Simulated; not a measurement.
# Be2Pt: one candidate structure, part 2 of 2

Where does Be2Pt go from the start given, ThSi2 type (I4_1/amd, No. 141)?

DFT PBE, scalar-relativistic, plane waves, PAW. Earlier steps stand in the parts before.

## Step 4: Full relaxation

Input file input.yaml:

```yaml
crystal:
  lattice:
    - [-1.5285504093, 1.5285504093, 7.1663395754]
    - [1.5285504093, -1.5285504093, 7.1663395754]
    - [1.5285504093, 1.5285504093, -7.1663395754]
  atoms:
    - { symbol: Be, position: [0.4252673224, 0.4252673224, 0.0] }
    - { symbol: Be, position: [0.1752673224, 0.6752673224, 0.5] }
    - { symbol: Be, position: [0.3247326776, 0.8247326776, 0.5] }
    - { symbol: Be, position: [0.5747326776, 0.5747326776, 0.0] }
    - { symbol: Pt, position: [0.0, 0.0, 0.0] }
    - { symbol: Pt, position: [0.75, 0.25, 0.5] }
basis:
  ecutwfc: 420
kpoints:
  mp_grid: { grid: [18, 18, 18] }
hamiltonian:
  xc: pbe
scf:
  occupations: { method: gaussian, width: 0.1 }
output:
  forces: true
  stress: true
  eigenvalues: true
  write_density: true
  write_potential: true
  elf: true
  volumetric_format: npy
relax:
  adjacent_minimum: "off"
  f_tol: 0.01
  max_steps: 80
  cell: { stress_tol: 0.05 }
```

The run is started by

```
$ dft run input.yaml --threads 1 --pin off --max-ram 2560MiB --backend cpu --events-out ev --progress --plain --runs-dir out
```

What it wrote:

```text
Warning: RAYON_NUM_THREADS=1 ignored (pool sized by the plan → 1); use --threads N
basis.fft_grid_basis auto: the FFT boxes are laid along the combinations [[1, -1, 0], [0, 1, 0], [1, 0, 1]] of the cell's own vectors, 4.323, 7.485 and 3.057 Å long. The dense box has 30×54×24 points. Along the cell's own vectors, as sized, it would have 54×54×54, 4.05 times as many. Of the 16 symmetry operations that the crystal satisfies within crystal.symmetry.tolerance (time reversal apart; of a slab, those that keep its plane) the dense box along the cell's own vectors carries 16, and the one as laid loses 14 of those. basis.fft_grid_basis: typed keeps the cell's own vectors: state it where this run's energies or levels are differenced outside the engine with another run's, or held beside a run that keeps those vectors. Those combinations have planes normal to reciprocal vector 3, as the cell's own vectors have. Each planar average written beside output.write_density, output.write_potential has a row for each plane of the box: 24. The volumetric files lie along those combinations, not along the cell's own vectors: a cube or XSF file states them, and fields.json those of NumPy files.
[... 9 set-up lines as earlier in the session ...]
Crystal: 6 atoms, lattice volume = 66.976 Å³
Basis set: ecut = 420 eV, 1283 PW (Γ), FFT grids on a1−a2, a2, a1+a3, exchange–correlation on 60×108×48 points (8 copies of the dense FFT grid, shifted against one another)
Bands: 28, of which v1, the nominal top of the filled ones, is band 22 counted from 1 (21 counted from 0)
[... 1 set-up line as earlier in the session ...]
Space group: I41/amd (ITA 141), of the structure as read, at distance tolerance 4.1e-5 Å
k-points: 480 of 5832
[... 8 set-up lines as earlier in the session ...]
SCF iter   1: F=—  HF=-25418.376355 eV  |F-HF|=—  |Δ(HF+E_count)|=         —  Δρ=6.41e-3  dr2=2.80e-2  ethr=1.77e-3  ⟨swp⟩=6.0  Hψ=61044  notcnv=0
preconditioner: auto → Kerker (q_TF=auto, 2.544 Å⁻¹)  [metal: Δε(μ)=0.009 eV  Ē_g=7.796 eV  σ=0.100 eV  W_gap=0.05  n_scr=20 (ndim 8)  ℏωp=24.0 eV  f_vac=0.000  D(μ)=2.02/eV (n_scr^D=12)]
SCF iter   2: F=—  HF=-25418.373129 eV  |F-HF|=—  |Δ(HF+E_count)|=   3.23e-3  Δρ=3.04e-3  dr2=4.65e-3  ethr=6.37e-5  ⟨swp⟩=1.0  Hψ=17283  notcnv=0
SCF iter   3: F=—  HF=-25418.372492 eV  |F-HF|=—  |Δ(HF+E_count)|=   6.37e-4  Δρ=7.21e-4  dr2=2.64e-4  ethr=1.06e-5  ⟨swp⟩=2.6  Hψ=19191  notcnv=0
SCF iter   4: F=—  HF=-25418.372467 eV  |F-HF|=—  |Δ(HF+E_count)|=   2.52e-5  Δρ=1.00e-4  dr2=5.37e-6  ethr=5.99e-7  ⟨swp⟩=2.1  Hψ=19081  notcnv=0
SCF iter   5: F=—  HF=-25418.372387 eV  |F-HF|=—  |Δ(HF+E_count)|=   7.92e-5  Δρ=2.26e-5  dr2=4.73e-7  ethr=1.22e-8  ⟨swp⟩=2.5  Hψ=19270  notcnv=0
SCF iter   6: F=-25418.372387 eV  HF=-25418.372387 eV  |F-HF|=6.52e-9  |Δ(HF+E_count)|=   1.13e-7  Δρ=4.89e-6  dr2=2.10e-8  ethr=2.27e-10  ⟨swp⟩=11.3  Hψ=86357  notcnv=0
SCF 1 converged in 6 iterations: F = -25418.372387 eV  dr2 = 2.10e-8
relax step   1: F+E_penalty+E_count = -25418.37238732 eV  Δ(F+E_penalty+E_count) = +0.000e0 eV  max|allowed force component| = 1.453e-2 eV/Å  Δτ_max = 0.0000 Å  P = -0.191 GPa  Ω = 66.976 Å³  (6 SCF iters, dr2 threshold 1.00e-7 eV, accepted)
Crystal: 6 atoms, lattice volume = 66.875 Å³
[... 2 set-up lines as earlier in the session ...]
iter 1 solved again at ethr=2.61e-7 eV; its pass at ethr=3.10e-3 eV (dr2=1.15e-4 eV) is discarded
SCF iter   1: F=—  HF=-25418.372642 eV  |F-HF|=—  |Δ(HF+E_count)|=         —  Δρ=3.07e-4  dr2=1.14e-4  ethr=2.61e-7  ⟨swp⟩=2.0  Hψ=61825  notcnv=0
preconditioner: auto → Kerker (q_TF=auto, 2.544 Å⁻¹)  [metal: Δε(μ)=0.006 eV  Ē_g=7.778 eV  σ=0.100 eV  W_gap=0.04  n_scr=20 (ndim 8)  ℏωp=24.0 eV  f_vac=0.000  D(μ)=2.05/eV (n_scr^D=12)]
SCF iter   2: F=—  HF=-25418.372545 eV  |F-HF|=—  |Δ(HF+E_count)|=   9.68e-5  Δρ=1.49e-4  dr2=2.63e-5  ethr=2.60e-7  ⟨swp⟩=1.0  Hψ=13440  notcnv=0
SCF iter   3: F=—  HF=-25418.372538 eV  |F-HF|=—  |Δ(HF+E_count)|=   7.02e-6  Δρ=3.12e-5  dr2=1.38e-6  ethr=5.98e-8  ⟨swp⟩=1.2  Hψ=13943  notcnv=0
iter 4 did not close the SCF: its close was put off for the readings that it lacked (scf_convergence_deferred on its scf_iter line)
SCF iter   4: F=-25418.372538 eV  HF=-25418.372538 eV  |F-HF|=1.46e-8  |Δ(HF+E_count)|=   5.04e-7  Δρ=6.97e-6  dr2=2.90e-8  ethr=3.14e-9  ⟨swp⟩=1.5  Hψ=14191  notcnv=0
iter 5 did not close the SCF: its close was put off for the readings that it lacked (scf_convergence_deferred on its scf_iter line)
SCF iter   5: F=-25418.372538 eV  HF=-25418.372538 eV  |F-HF|=1.96e-10  |Δ(HF+E_count)|=   1.22e-8  Δρ=1.62e-6  dr2=8.67e-10  ethr=6.59e-11  ⟨swp⟩=2.0  Hψ=19914  notcnv=0
SCF iter   6: F=-25418.372538 eV  HF=-25418.372538 eV  |F-HF|=1.46e-11  |Δ(HF+E_count)|=  2.18e-11  Δρ=2.35e-7  dr2=4.48e-11  ethr=1.97e-12  ⟨swp⟩=4.0  Hψ=66166  notcnv=0
SCF 2 converged in 6 iterations: F = -25418.372538 eV  dr2 = 4.48e-11
relax step   2: F+E_penalty+E_count = -25418.37253773 eV  Δ(F+E_penalty+E_count) = -1.504e-4 eV  max|allowed force component| = 5.897e-3 eV/Å  Δτ_max = 0.0006 Å  P = +0.064 GPa  Ω = 66.875 Å³  energy of the carried Pulay correction = +3.032e-5 eV  (6 SCF iters, dr2 threshold 1.85e-7 eV, accepted)
Crystal: 6 atoms, lattice volume = 66.896 Å³
iter 1 solved again at ethr=1.67e-8 eV; its pass at ethr=3.10e-3 eV (dr2=7.34e-6 eV) is discarded
SCF iter   1: F=—  HF=-25418.372625 eV  |F-HF|=—  |Δ(HF+E_count)|=         —  Δρ=8.10e-5  dr2=5.86e-6  ethr=1.67e-8  ⟨swp⟩=2.2  Hψ=61945  notcnv=0
preconditioner: auto → Kerker (q_TF=auto, 2.544 Å⁻¹)  [metal: Δε(μ)=0.007 eV  Ē_g=7.779 eV  σ=0.100 eV  W_gap=0.04  n_scr=20 (ndim 8)  ℏωp=24.0 eV  f_vac=0.000  D(μ)=2.04/eV (n_scr^D=12)]
SCF iter   2: F=—  HF=-25418.372546 eV  |F-HF|=—  |Δ(HF+E_count)|=   7.86e-5  Δρ=4.19e-5  dr2=1.50e-6  ethr=1.33e-8  ⟨swp⟩=1.1  Hψ=13534  notcnv=0
SCF iter   3: F=—  HF=-25418.372546 eV  |F-HF|=—  |Δ(HF+E_count)|=   5.01e-7  Δρ=9.38e-6  dr2=1.01e-7  ethr=3.41e-9  ⟨swp⟩=2.2  Hψ=18828  notcnv=0
iter 4 did not close the SCF: its close was put off for the readings that it lacked (scf_convergence_deferred on its scf_iter line)
SCF iter   4: F=-25418.372546 eV  HF=-25418.372546 eV  |F-HF|=1.41e-9  |Δ(HF+E_count)|=   3.43e-8  Δρ=2.10e-6  dr2=2.35e-9  ethr=2.29e-10  ⟨swp⟩=2.0  Hψ=19457  notcnv=0
iter 5 did not close the SCF: its close was put off for the readings that it lacked (scf_convergence_deferred on its scf_iter line)
SCF iter   5: F=-25418.372546 eV  HF=-25418.372546 eV  |F-HF|=2.55e-11  |Δ(HF+E_count)|=  6.58e-10  Δρ=3.03e-7  dr2=6.84e-11  ethr=5.33e-12  ⟨swp⟩=2.1  Hψ=19530  notcnv=0
SCF iter   6: F=-25418.372546 eV  HF=-25418.372546 eV  |F-HF|=7.28e-12  |Δ(HF+E_count)|=  2.18e-11  Δρ=6.58e-8  dr2=3.87e-12  ethr=1.00e-12  ⟨swp⟩=4.1  Hψ=56772  notcnv=0
SCF 3 converged in 6 iterations: F = -25418.372546 eV  dr2 = 3.87e-12
relax step   3: F+E_penalty+E_count = -25418.37254562 eV  Δ(F+E_penalty+E_count) = -7.889e-6 eV  max|allowed force component| = 1.242e-4 eV/Å  Δτ_max = 0.0002 Å  P = +0.020 GPa  Ω = 66.896 Å³  energy of the carried Pulay correction = +2.399e-5 eV  (6 SCF iters, accepted)
Initial wavefunctions: pseudopotential atomic-orbital guess (no wavefunctions were taken with the density)
iter 1 solved again at ethr=4.03e-7 eV; its pass at ethr=3.10e-3 eV (dr2=1.77e-4 eV) is discarded
SCF iter   1: F=—  HF=-25418.372598 eV  |F-HF|=—  |Δ(HF+E_count)|=         —  Δρ=3.33e-6  dr2=1.62e-9  ethr=4.03e-7  ⟨swp⟩=2.9  Hψ=92015  notcnv=0
eigensolver tolerance schedule: the retry pair's looser diagonalisation over-reported the residual by 109355.96 of it (diagonalisation noise at an unbounded share of the residual, at the tolerance the schedule requests for it); recorded, not acted on — ethr = c·dr2/N_el stays at c = 1.0e-1
preconditioner: auto → Kerker (q_TF=auto, 2.544 Å⁻¹)  [metal: Δε(μ)=0.007 eV  Ē_g=7.778 eV  σ=0.100 eV  W_gap=0.04  n_scr=20 (ndim 8)  ℏωp=24.0 eV  f_vac=0.000  D(μ)=2.04/eV (n_scr^D=12)]
SCF iter   2: F=—  HF=-25418.372521 eV  |F-HF|=—  |Δ(HF+E_count)|=   7.71e-5  Δρ=1.71e-6  dr2=3.26e-10  ethr=3.68e-12  ⟨swp⟩=3.4  Hψ=30629  notcnv=0
iter 3 did not close the SCF: its close was put off for the readings that it lacked (scf_convergence_deferred on its scf_iter line)
SCF iter   3: F=-25418.372521 eV  HF=-25418.372521 eV  |F-HF|=4.37e-11  |Δ(HF+E_count)|=  2.47e-10  Δρ=5.42e-7  dr2=2.96e-11  ethr=1.00e-12  ⟨swp⟩=2.0  Hψ=23883  notcnv=0
iter 4 did not close the SCF: its close was put off for the readings that it lacked (scf_convergence_deferred on its scf_iter line)
SCF iter   4: F=-25418.372521 eV  HF=-25418.372521 eV  |F-HF|=7.28e-12  |Δ(HF+E_count)|=  5.46e-11  Δρ=6.13e-8  dr2=9.46e-13  ethr=1.00e-12  ⟨swp⟩=1.0  Hψ=13440  notcnv=0
iter 5 did not close the SCF: its close was put off for the readings that it lacked (scf_convergence_deferred on its scf_iter line)
SCF iter   5: F=-25418.372521 eV  HF=-25418.372521 eV  |F-HF|=1.82e-11  |Δ(HF+E_count)|=  7.28e-12  Δρ=1.33e-8  dr2=1.28e-13  ethr=1.00e-12  ⟨swp⟩=1.0  Hψ=13440  notcnv=0
iter 6 did not close the SCF: its close was put off for the readings that it lacked (scf_convergence_deferred on its scf_iter line)
SCF iter   6: F=-25418.372521 eV  HF=-25418.372521 eV  |F-HF|=0.00e0  |Δ(HF+E_count)|=  1.09e-11  Δρ=7.13e-9  dr2=3.70e-14  ethr=1.00e-12  ⟨swp⟩=1.0  Hψ=13440  notcnv=0
SCF iter   7: F=-25418.372521 eV  HF=-25418.372521 eV  |F-HF|=0.00e0  |Δ(HF+E_count)|=  7.28e-12  Δρ=3.58e-9  dr2=1.07e-14  ethr=1.00e-12  ⟨swp⟩=2.0  Hψ=36048  notcnv=0
SCF 4 converged in 7 iterations: F = -25418.372521 eV  dr2 = 1.07e-14
relax step   4: F+E_penalty+E_count = -25418.37252108 eV  Δ(F+E_penalty+E_count) = +2.453e-5 eV  max|allowed force component| = 1.213e-4 eV/Å  Δτ_max = 0.0000 Å  P = +0.020 GPa  Ω = 66.896 Å³  stress off target by 4.24e-2 GPa  SCF on the basis re-selected at this cell (its energy is not comparable with the rows above)  (7 SCF iters)
basis re-selected at this cell: Δ(F+E_penalty+E_count) = +2.453e-5 eV, ΔP = +0.000 GPa vs the last step (what re-selecting the basis moved, of the pressure what is left beyond the Pulay correction that the steps carried, after the strain that the cell walked since its last selection, with what the two solves' SCF thresholds leave and, on support functions, any second-order correction that the steps lacked; it is no measure of the basis error at this ecutwfc). This SCF's stress stands 4.24e-2 GPa from its target on what of the cell is left free (relax.cell.stress_tol is 5.00e-2 GPa) and its largest allowed force component is 1.21e-4 eV/Å (relax.f_tol is 1.00e-2 eV/Å): within both
SCF converged after 7 iterations
Free energy (F): -25418.372521 eV
Harris-Foulkes:  -25418.372521 eV  (|F-HF|=0.00e0)
Internal energy: -25418.362308 eV  (E = F + TS)
E sigma→0 (E₀):  -25418.367415 eV
Entropy (-TS):   -0.010213 eV (-1.702 meV/atom)
Fermi energy:    14.283575 eV
--- Per-component energies (eV) ---
  E_band       = -522.351455
  E_kinetic    = 1356.330310
  E_local      = -4600.361427  (includes V_loc(G=0)·N_el)
  E_nonlocal   = 416.485373
  E_hartree    = 1788.646234
  E_xc         = -602.492258
  E_vxc        = -688.709973  (∫ρ·V_xc dr)
  E_paw        = -19146.354632  (= ΣΔE_a)
  E_vpaw       = -583.388577  (= ΣTr[D̂ρ^β])
  E_aug_tail   = 0.000375  (compensation charges beyond the density's cutoff)
  E_ewald      = -4630.616285
  E_smearing   = -0.010213  (= −TS)
  E_closure    = 0.000000  (closes the sum)
  Σ components = -25418.372521   (vs F -25418.372521, Δ=0.00e0)
--- Forces (eV/Å), atoms counted from 1 ---
  atom   1  Be     0.00000000    -0.00000000     0.00012135
  atom   2  Be    -0.00000000    -0.00000000     0.00012135
  atom   3  Be    -0.00000000    -0.00000000    -0.00012135
  atom   4  Be     0.00000000    -0.00000000    -0.00012135
  atom   5  Pt     0.00000000     0.00000000     0.00000000
  atom   6  Pt    -0.00000000    -0.00000000     0.00000000
  max |Σ_I F_I| component: 1.34e-17 eV/Å
--- Stress (GPa, compression-positive) ---
        0.008772       0.000000       0.000000
        0.000000       0.008772       0.000000
        0.000000       0.000000       0.042368
  P = ⅓ Tr σ = 0.0200 GPa (0.200 kbar)
--- Band table (eV; the first three rows and the last of 480) ---
  k-point 0: bands = ["-84.4849", "-84.4848", "-38.7281", "-38.7281", "-38.7280", "-38.7280", "-38.6516", "-38.6460", "3.7785", "5.1707", "7.6188", "8.5535", "9.0326", "9.0800", "11.0857", "11.0857", "11.0904", "11.0904", "11.7819", "11.8191", "11.8265", "16.3565", "16.6070", "17.3565", "17.3565", "17.9440", "17.9440", "23.3429"]
  k-point 1: bands = ["-84.4847", "-84.4846", "-38.7306", "-38.7305", "-38.7304", "-38.7304", "-38.6511", "-38.6456", "3.8862", "5.2934", "7.6322", "8.6286", "9.0727", "9.1242", "10.9813", "11.0052", "11.0420", "11.1789", "11.6315", "11.6756", "11.8445", "16.2666", "16.5494", "17.3510", "17.4565", "17.7546", "17.9012", "22.6148"]
  k-point 2: bands = ["-84.4842", "-84.4842", "-38.7376", "-38.7375", "-38.7374", "-38.7373", "-38.6497", "-38.6444", "4.2054", "5.6548", "7.6731", "8.8423", "9.1939", "9.2571", "10.6913", "10.7630", "10.9172", "11.2336", "11.2858", "11.4427", "11.8784", "15.9926", "16.4090", "17.2579", "17.3597", "17.7733", "17.8250", "21.6990"]
  k-point 479: bands = ["-84.4848", "-84.4848", "-38.7283", "-38.7283", "-38.7278", "-38.7278", "-38.6488", "-38.6488", "4.3415", "4.3415", "8.2355", "8.2355", "9.0371", "9.0371", "10.7783", "10.7783", "11.4724", "11.4724", "11.8004", "11.8004", "13.2010", "13.2010", "16.4059", "16.4059", "19.9099", "19.9099", "20.4904", "20.4904"]
--- Relaxed structure (3 steps of the walk, 3 accepted, 1 SCFs on fresh bases) ---
  F+E_penalty+E_count = -25418.37252108 eV   max|allowed force component| = 1.213e-4 eV/Å   (the final SCF, on the basis selected at the relaxed cell)
  cell:  # Å, volume = 66.8964 Å³
    - [-1.5270581737426563, 1.5270581737426563, 7.1718513203787975]
    - [1.5270581737426563, -1.5270581737426563, 7.1718513203787975]
    - [1.5270581737426563, 1.5270581737426563, -7.1718513203787975]
  atoms:
    - { symbol: Be, position: [0.42520824794082485, 0.42520824794082485, 5.6031159947741056e-36] }
    - { symbol: Be, position: [0.1752082479408249, 0.6752082479408249, 0.5] }
    - { symbol: Be, position: [0.3247917520591754, 0.8247917520591753, 0.5] }
    - { symbol: Be, position: [0.5747917520591751, 0.5747917520591751, 8.100118061032938e-36] }
    - { symbol: Pt, position: [1.2607577423571328e-21, 1.2607577423571027e-21, -2.8341155698059607e-35] }
    - { symbol: Pt, position: [0.75, 0.2500000000000001, 0.5] }
```

It took 2.9 min on 1 thread of Intel Xeon Platinum 8488C (Sapphire Rapids), shared host; peak memory 0.94 GiB.

Step by step:

```
step  E - E(step 1) (eV/cell)  largest force component (eV/Å)  pressure (GPa)  volume (Å³)
   1                   0.0000                          0.0145           -0.19        66.98
   2                  -0.0002                          0.0059            0.06        66.88
   3                  -0.0002                          0.0001            0.02        66.90
   4                  -0.0001                          0.0001            0.02        66.90
```

Step 1 is the start. Step 4 repeats the geometry before it on a plane-wave basis chosen anew for that cell, so its energy need not be comparable with the rows above.

Lengths and angles in the start's conventional setting:

|  | before | after | change |
| --- | --- | --- | --- |
| a (Å) | 3.057 | 3.054 | -0.1 % |
| b (Å) | 3.057 | 3.054 | -0.1 % |
| c (Å) | 14.333 | 14.344 | +0.1 % |
| volume (Å³/atom) | 11.16 | 11.15 | -0.1 % |
| shortest distance (Å) | 2.101 | 2.099 | -0.1 % |
| space group (0.01 Å) | I4_1/amd | I4_1/amd | same |

The run keeps the 16 symmetry operations of the start, so it could not have lowered the symmetry.

Axes a, b and c in the maps are those of this run's conventional cell (a, b, c = 3.054, 3.054, 14.344 Å).

Density in a lattice plane of the grid's cell (edges 3.05 and 14.34 Å, at 0.000 of the third edge), which holds Be and Pt.

Ten even steps from ' ' (0.11 e/Å³) to '@' (11.98 e/Å³):
```
::..      ..
            
            
    ..::..  
    ++@@++  
    ..::..  
            
            
            
            
            
            
            
            
            
            
            
            
::..      ..
@@++      ++
```
Columns run along the first of these edges and rows up along the second, over one cell in 6 and 20 even steps from the bottom left corner. Atoms in the plane (fractional): Be at (0.00, 0.43), Be at (0.50, 0.18), Be at (0.50, 0.32), Be at (0.00, 0.57), Pt at (0.00, 0.00), Pt at (0.50, 0.75).

ELF in the same plane.

Values, 12 rows by 6 columns:
```
0.29 0.28 0.27 0.24 0.27 0.28
0.24 0.26 0.28 0.30 0.28 0.26
0.24 0.33 0.66 0.67 0.66 0.33
0.54 0.42 0.30 0.30 0.30 0.42
0.00 0.07 0.29 0.24 0.29 0.07
0.51 0.50 0.33 0.23 0.33 0.50
0.00 0.19 0.59 0.54 0.59 0.19
0.54 0.59 0.19 0.00 0.19 0.59
0.24 0.33 0.50 0.50 0.50 0.33
0.24 0.29 0.07 0.00 0.07 0.29
0.29 0.30 0.42 0.54 0.42 0.30
0.67 0.67 0.33 0.23 0.33 0.67
```
Columns run along the first of these edges and rows up along the second, over one cell in 6 and 12 even steps from the bottom left corner. Atoms in the plane (fractional): Be at (0.00, 0.43), Be at (0.50, 0.18), Be at (0.50, 0.32), Be at (0.00, 0.57), Pt at (0.00, 0.00), Pt at (0.50, 0.75).

Both are smooth fields of the valence electrons: close to the nuclei they are not physical.

Maxima of ELF outside the ion cores: 0.67 on the Be–Be line, 1.0 Å from Be; 0.52 on the Be–Pt line, 0.9 Å from Be; 0.52 between the atoms, 1.1 Å from Be.

## Step 5: The same system, input altered

Input file input.yaml:

```yaml
crystal:
  lattice:
    - [-1.5270581737, 1.5270581737, 7.1718513204]
    - [1.5270581737, -1.5270581737, 7.1718513204]
    - [1.5270581737, 1.5270581737, -7.1718513204]
  atoms:
    - { symbol: Be, position: [0.4252082479, 0.4252082479, 0.0] }
    - { symbol: Be, position: [0.1752082479, 0.6752082479, 0.5] }
    - { symbol: Be, position: [0.3247917521, 0.8247917521, 0.5] }
    - { symbol: Be, position: [0.5747917521, 0.5747917521, 0.0] }
    - { symbol: Pt, position: [0.0, 0.0, 0.0] }
    - { symbol: Pt, position: [0.75, 0.25, 0.5] }
basis:
  ecutwfc: "80 eV"
kpoints:
  mp_grid: { grid: [18, 18, 18] }
hamiltonian:
  xc: pbe
scf:
  occupations: { method: gaussian, width: 0.1 }
  max_iter: 60
output:
  forces: true
  eigenvalues: true
  stress: true
```

The run is started by

```
$ dft run input.yaml --threads 1 --pin off --max-ram 2560MiB --backend cpu --events-out ev --progress --plain --runs-dir out
```

What it wrote (excerpt; [...] marks lines left out):

```text
Warning: basis.ecutwfc = 80 eV is below the records' recommended 420 eV, and the density's cutoff is lower with it unless basis.ecutrho_ratio is high enough to keep the records' density cutoff: compare with a run at a higher cutoff
Warning: RAYON_NUM_THREADS=1 ignored (pool sized by the plan → 1); use --threads N
[...]
[... 4 set-up lines as earlier in the session ...]
[...]
--- Forces (eV/Å), atoms counted from 1 ---
  atom   1  Be     0.00000000     0.00000000     1.96150980
  atom   2  Be     0.00000000    -0.00000000     1.96150980
  atom   3  Be    -0.00000000    -0.00000000    -1.96150980
  atom   4  Be     0.00000000     0.00000000    -1.96150980
  atom   5  Pt     0.00000000    -0.00000000     0.00000000
  atom   6  Pt    -0.00000000    -0.00000000     0.00000000
[...]
--- Stress (GPa, compression-positive) ---
      -77.757481       0.000000       0.000000
        0.000000     -77.757481       0.000000
        0.000000       0.000000     -22.835923
  P = ⅓ Tr σ = -59.4503 GPa (-594.503 kbar)
--- Band table (eV; the first three rows and the last of 480) ---
[...]
```

It took 10 s on 1 thread of Intel Xeon Platinum 8488C (Sapphire Rapids), shared host; peak memory 0.43 GiB.

## Step 6: Checking the result

This run ends as converged, with warnings (cutoff below recommended). It gives a pressure of -59 GPa, far from the sound run.

Look at the input: basis.ecutwfc is 80 eV. The cutoff lies far under what these potentials need. The potentials' recommended cutoff is 420 eV.

The way back: set basis.ecutwfc to 420.

| run | ending | energy change | pressure (GPa) | gap (eV) | force (eV/Å) | cycles | time |
| --- | --- | --- | --- | --- | --- | --- | --- |
| step 4 | converged | 0 | 0.0 | 0.00 | 0.00 | - | 2.9 min |
| altered | converged | +126.44 eV/atom | -59.5 | 0.00 | 1.96 | 9 | 10 s |

Changing the cutoff moves the energy by +126.44 eV/atom, and the pressure goes from 0.0 to -59.5 GPa and the largest force goes from 0.00 to 1.96 eV/Å. The lower cutoff gives the higher energy: the smaller basis describes the state less well. The log warns that the cutoff is under what these potentials recommend, so the shift is basis error.

## Step 7: Results

This closing draws on all 2 parts. Changes of volume or cell count from the first structure of part 1.

Formation energies count from the elements, computed with the same settings in runs not shown here.

```
                          quantity                                                                       value
               cell (conventional)  a = 3.054 Å, b = 3.054 Å, c = 14.344 Å, α = 90.00°, β = 90.00°, γ = 90.00°
                       space group                                                          I4_1/amd (No. 141)
                            volume                                                               11.15 Å³/atom
                   gap on the mesh                                                                none (metal)
formation energy from the elements                                                              -0.212 eV/atom
```

The space group stayed I4_1/amd, and from the first guess the volume went from 10.25 to 11.15 Å³/atom. With -0.21 eV/atom it lies under the elements, which doesn't yet make it stable against other compounds of them. Spin-orbit coupling is left out for Pt.
